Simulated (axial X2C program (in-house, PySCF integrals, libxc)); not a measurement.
# CoCl⁺: properties at the nuclei

Wanted for CoCl⁺: properties at the nuclei, at the two-component level.

The runs use an in-house X2C program for linear molecules on PySCF integrals; two-component X2C with atomic mean-field terms, Co dyall-cv3z, Cl dyall-av3z.

All values are calculated.

## 1. Set-up

The input, task.json:

```json
{
 "zs": [
  27,
  17
 ],
 "q": 1,
 "bas": [
  "dyall-cv3z",
  "dyall-av3z"
 ],
 "r0": 2.1,
 "levels": [
  "PBE0",
  "HF",
  "r2SCAN",
  "LDA",
  "BHandHLYP"
 ],
 "nst": 3
}
```

Keys: zs atomic numbers; q charge; bas basis sets; r0 starting distance in Å; levels methods (HF also brings MP2); nst determinants followed.

Run with:

```sh
> python soeom.py task.json out
```

Nuclei are Gaussian, cores are contracted, and the Gaunt term is on.

## 2. Expectation values, lowest determinant

R = 2.024 Å. State: Ω = 7/2 (excess of +ω over −ω: ω = -1/2, ω = 3/2, ω = 5/2).

Output of the PBE0 run:

```text
two-component X2C + atomic mean field  PBE0
basis functions 170  fitting functions 906  grid points 5075
iter        total energy     max residual
   1      -1853.844879938     3.05e-05
   2      -1853.844879955     3.18e-05
   3      -1853.844879966     1.80e-05
   4      -1853.844879976     1.26e-05
   5      -1853.844879982     4.41e-06
   6      -1853.844879982     2.38e-06
converged
one-electron -2792.10927210  Coulomb 906.50230791  exact exchange -21.50597066  xc functional -66.26680365  nuclear repulsion 120.00609675  atomic mean-field constant -0.47123823
```

The highest occupied spinor is 43% Cl p, 40% Co d, 14% Co s.

```csv
level,Eeff magnitude (GV/cm),Ws magnitude Co (kHz),A∥/gI Co (MHz),qzz Co (a.u.),A∥/gI Cl (MHz),qzz Cl (a.u.)
PBE0,0.23,0.0131,340,-0.84,-19,1.01
HF,0.268,0.0175,312,-1.19,-4.31,1.48
r2SCAN,0.251,0.0176,346,-0.95,-13.4,0.72
LDA,0.19,0.00814,325,-0.70,-26.5,0.38
BHandHLYP,0.226,0.0128,336,-0.85,-10.6,1.47
```

Eeff is the effective electric field on the electron dipole moment in this Ω state and Ws the scalar–pseudoscalar constant (defined with the proton number Z and per Ω); A∥ is the parallel hyperfine constant, which follows by multiplying with the nuclear g factor gI = μI/(I μN); qzz is the electric field gradient, eQq0 = 234.96 MHz × Q/barn × qzz. The operators were transformed with the bare-nucleus X2C matrices.

## 3. Expectation values, a higher determinant

R = 2.024 Å. State: Ω = 9/2 (excess of +ω over −ω: ω = 1/2, ω = 3/2, ω = 5/2), 0.05 eV above the lowest in the PBE0 search for states (made at or near this distance, with looser thresholds).

Output of the PBE0 run:

```text
two-component X2C + atomic mean field  PBE0
basis functions 170  fitting functions 906  grid points 5075
iter        total energy     max residual
   1      -1853.843140604     8.47e-06
   2      -1853.843140606     6.60e-06
   3      -1853.843140606     4.93e-06
converged
one-electron -2792.69004246  Coulomb 907.10594077  exact exchange -21.51247169  xc functional -66.28142573  nuclear repulsion 120.00609675  atomic mean-field constant -0.47123823
```

The highest occupied spinor is 72% Cl p, 24% Co d, 4% Co p.

```csv
level,Eeff magnitude (GV/cm),Ws magnitude Co (kHz),A∥/gI Co (MHz),qzz Co (a.u.),A∥/gI Cl (MHz),qzz Cl (a.u.)
PBE0,0.546,0.0363,448,0.27,38,1.58
HF,0.542,0.0352,419,0.37,7.65,1.61
r2SCAN,0.582,0.041,444,0.11,52.5,1.15
LDA,0.553,0.036,470,0.08,52.8,1.66
BHandHLYP,0.522,0.0344,451,0.46,22.5,1.88
```

## 4. Expectation values, a higher determinant

R = 2.024 Å. State: Ω = 1/2 (excess of +ω over −ω: ω = 1/2), 0.12 eV above the lowest in the PBE0 search for states (made at or near this distance, with looser thresholds).

Output of the PBE0 run:

```text
two-component X2C + atomic mean field  PBE0
basis functions 170  fitting functions 906  grid points 5075
iter        total energy     max residual
   1      -1853.840390362     3.29e-05
   2      -1853.840390375     3.05e-05
   3      -1853.840390385     1.72e-05
   4      -1853.840390392     9.67e-06
   5      -1853.840390397     3.06e-06
   6      -1853.840390397     1.74e-06
converged
one-electron -2792.08841643  Coulomb 906.48491156  exact exchange -21.50573143  xc functional -66.26601261  nuclear repulsion 120.00609675  atomic mean-field constant -0.47123823
```

The highest occupied spinor is 43% Cl p, 40% Co d, 14% Co s.

```csv
level,Eeff magnitude (GV/cm),Ws magnitude Co (kHz),A∥/gI Co (MHz),qzz Co (a.u.),A∥/gI Cl (MHz),qzz Cl (a.u.)
PBE0,0.232,0.0907,1920,-0.88,69.6,1.01
HF,0.265,0.12,1990,-1.22,14.4,1.48
r2SCAN,0.255,0.123,1790,-0.99,108,0.72
LDA,0.195,0.0567,1970,-0.73,199,0.38
BHandHLYP,0.226,0.0881,1920,-0.89,21.8,1.47
```

## 5. Summary of results

| quantity | value |
| --- | --- |
| lowest determinant | Ω = 7/2 (excess of +ω over −ω: ω = -1/2, ω = 3/2, ω = 5/2) |
| Eeff magnitude (GV/cm), PBE0 | 0.23 |
| Ws magnitude Co (kHz), PBE0 | 0.0131 |
| A∥/gI Co (MHz), PBE0 | 340 |
| qzz Co (a.u.), PBE0 | -0.84 |
| higher determinant | Ω = 9/2 (excess of +ω over −ω: ω = 1/2, ω = 3/2, ω = 5/2) |
| Eeff magnitude (GV/cm), PBE0, higher determinant | 0.546 |
| Ws magnitude Co (kHz), PBE0, higher determinant | 0.0363 |
| A∥/gI Co (MHz), PBE0, higher determinant | 448 |
| qzz Co (a.u.), PBE0, higher determinant | 0.27 |
| higher determinant | Ω = 1/2 (excess of +ω over −ω: ω = 1/2) |
| Eeff magnitude (GV/cm), PBE0, higher determinant | 0.232 |
| Ws magnitude Co (kHz), PBE0, higher determinant | 0.0907 |
| A∥/gI Co (MHz), PBE0, higher determinant | 1920 |
| qzz Co (a.u.), PBE0, higher determinant | -0.88 |

In the first state, the effective field runs from 0.19 to 0.268 GV/cm over the mean-field levels. The expectation values come from single determinants, which for open shells can mix terms of unlike spin or miss the lowest Ω, so a determinant need not be a state. Eeff is the effective electric field on the electron dipole moment in this Ω state and Ws the scalar–pseudoscalar constant (defined with the proton number Z and per Ω); A∥ is the parallel hyperfine constant, which follows by multiplying with the nuclear g factor gI = μI/(I μN); qzz is the electric field gradient, eQq0 = 234.96 MHz × Q/barn × qzz. The operators were transformed with the bare-nucleus X2C matrices. A second determinant lies within 0.1 eV of the first, so their order is not settled at this level.

Cost: 3 timed runs behind this (inputs of 2 atoms) took 3.1 to 4 s of wall time each, on one thread of Intel Xeon at 2.3 GHz. The hosts were shared with other jobs, which can slow a run.
